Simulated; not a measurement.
What each level of theory costs: C7H8, SMILES c1ccccc1C, on Neoverse N1 cores, threads left to the program

The runs below are of the program on an Arm Neoverse N1 node (56 of its 64 cores, memory capped at 64 GiB); an Intel Xeon 6975P-C node (Granite Rapids, 96 cores, 192 hardware threads, 360 GiB); a node with eight NVIDIA H100 80GB cards and 96 AMD EPYC 7R13 cores; a node with four NVIDIA GB300 Max-Q cards and 144 Grace (Neoverse V2) cores; a node with four NVIDIA GB200 cards and 144 Grace (Neoverse V2) cores, one at a time and with no other job on the machine; times are wall-clock times from launch to exit. Times and memory are rounded to two significant figures, and ratios are formed from the unrounded values. A row is a single run, so small differences between rows aren't established. System services beside the runs took up to 6 cores (rounded up). Runs with a thread on every core shared the cores with them. Precision is the program's default, which works at lower precision where that pays. Card memory is the largest of readings taken every 0.4 s, so short peaks can be missed, and it isn't given for runs under about 3 s. It shows what a run took, which needn't be the least that it can run in: the program holds more work at once where threads and free memory allow. The program fits or factors the two-electron integrals of a Gaussian basis by default.

The first rung is HF.

Commands are shown without the flags for output files and display.

* atoms: 15
* electrons: 50
* basis: cc-pvdz
* basis functions: 138

Input:

```yaml
crystal:
  periodic: [false, false, false]
  atoms:
    - { symbol: C, position_ang: [0.0500, -1.2100, 0.0000] }
    - { symbol: C, position_ang: [-1.3400, -1.2500, -0.0600] }
    - { symbol: C, position_ang: [-2.0800, -0.0700, -0.0900] }
    # ... 11 more atoms, left out here ...
    - { symbol: H, position_ang: [2.5300, 0.0900, 1.1500] }
basis:
  gaussian: { orbitals: cc-pvdz }
hamiltonian: { xc: hf }
```

Command for every rung:

```bash
taskset -c 8-63 dft run input.yaml --backend cpu --max-ram 64GiB
```

Lines that stand in the other rungs' inputs in place of, or beside, those above:

```yaml
# PBE
hamiltonian: { xc: pbe }
# r2SCAN
hamiltonian: { xc: r2scan }
# PBE0
hamiltonian: { xc: pbe0 }
# wB97M-V
hamiltonian: { xc: { name: wB97M-V } }
# MP2
correlation: { method: mp2 }
# (no hamiltonian line)
# RPA on PBE0
hamiltonian: { xc: pbe0 }
correlation: { method: rpa }
# CCSD(T)
correlation: { method: ccsd_t }
# (no hamiltonian line)
```

```csv
level,wall time,stage clocks,of them integrals and mean field,outside them,SCF iterations,threads,host memory (GiB),from the log
HF,0.45 s,0.38 s,,0.070 s,12,56,0.35,
PBE,0.64 s,0.55 s,,0.091 s,19,56,0.36,
PBE0,0.69 s,0.60 s,,0.084 s,17,56,0.41,
r2SCAN,1.2 s,1.1 s,,0.099 s,18,56,0.45,
RPA on PBE0,1.2 s,1.1 s,0.88 s,0.10 s,20,56,0.44,
wB97M-V,1.8 s,1.7 s,,0.12 s,18,56,0.63,
CCSD(T),4.1 s,3.9 s,0.72 s,0.21 s,22,56,1.3,restricted state unstable
```

The stage clocks are the program's own, summed: integrals and mean field (with any wait for a card to open) and correlated steps. Outside them lie the rest of start-up, exit and work without a clock of its own.

SCF iterations count the mean-field evaluations that the program logged over all starts and steps, those after a first convergence included. Functionals ending in -V hold the non-local VV10 term, a sum over pairs of grid points whose cost follows the grid and not the basis. Correlated methods freeze the cores.

«restricted state unstable»: the stability test found that unrestricted orbitals would lower the mean field; the run kept the restricted one. A row without this remark may not have been tested. «workers unbound»: the program didn't bind its workers to cores in this run.

The correlated rungs form their own integrals and mean field, which can cost more than the first rung's, so the added time isn't the cost of correlation alone.

Of the 4.1 s of CCSD(T), the CCSD cycles take 1.5 s and (T) 1.4 s.

The first rung takes only 0.45 s, 0.38 s of it on the stage clocks, in a single run. That is too short to divide by, since fixed costs and noise weigh heavily on it, so no ratios to it are given. The cost of one level against another in a larger system can differ much from what these times suggest.

The same inputs on other machines (Xeon 6975P-C cores, threads left to the program: dft run input.yaml --backend cpu; 1 × H100: dft run input.yaml --backend cuda --devices 1; 1 × GB300: dft run input.yaml --backend cuda --devices 1; 1 × GB200: dft run input.yaml --backend cuda --devices 1). Wall time, with the stage clocks in brackets, then large parts of it, card memory and remarks from the log (those on the input that the first machine's log also gives are left out):

```csv
level,Xeon 6975P-C cores,1 × H100,1 × GB300,1 × GB200
CCSD(T),1.7 s (1.6 s; mean field 0.53 s; CCSD cycles 0.64 s; (T) 0.17 s; restricted state unstable; workers unbound),2.1 s (0.95 s; mean field 0.64 s; restricted state unstable),2.8 s (2.1 s; mean field 1.8 s; restricted state unstable),2.4 s (1.8 s; mean field 1.5 s; restricted state unstable)
HF,0.28 s (0.24 s; workers unbound),1.8 s (0.59 s),1.9 s (1.2 s),1.6 s (0.93 s)
MP2,0.56 s (0.51 s; mean field 0.47 s; restricted state unstable; workers unbound),1.7 s (0.62 s; mean field 0.61 s; restricted state unstable),2.3 s (1.6 s; mean field 1.6 s; restricted state unstable),1.9 s (1.3 s; mean field 1.3 s; restricted state unstable)
PBE,0.33 s (0.28 s; workers unbound),1.7 s (0.66 s),2.6 s (1.9 s),2.0 s (1.4 s)
PBE0,0.37 s (0.31 s; workers unbound),1.7 s (0.70 s),2.3 s (1.7 s),2.0 s (1.4 s)
RPA on PBE0,0.66 s (0.58 s; mean field 0.49 s; workers unbound),2.2 s (0.99 s; mean field 0.80 s),3.0 s (2.3 s; mean field 2.2 s; 3.8 GiB),2.9 s (2.2 s; mean field 2.1 s)
r2SCAN,0.49 s (0.42 s; workers unbound),1.9 s (0.71 s),2.6 s (2.0 s),2.1 s (1.5 s)
wB97M-V,0.78 s (0.70 s; workers unbound),2.1 s (1.1 s),3.9 s (3.2 s; 2.6 GiB),2.6 s (2.0 s)
```

On some of these machines the first rung is short, so ratios to it would be rough, and on cards its stage clocks hold the wait for the card to open.

Q: How long does MP2 take on Neoverse N1 cores, threads left to the program?

A: 0.74 s, against 0.45 s for the first rung, in 16 SCF iterations against 12; peak host memory 0.38 GiB. Of the wall time 0.66 s is on the stage clocks and 0.074 s outside. On the stage clocks alone it is 0.66 s against 0.38 s. Integrals and mean field take 0.64 s, the correlated steps 0.025 s. Its log tells: restricted state unstable.
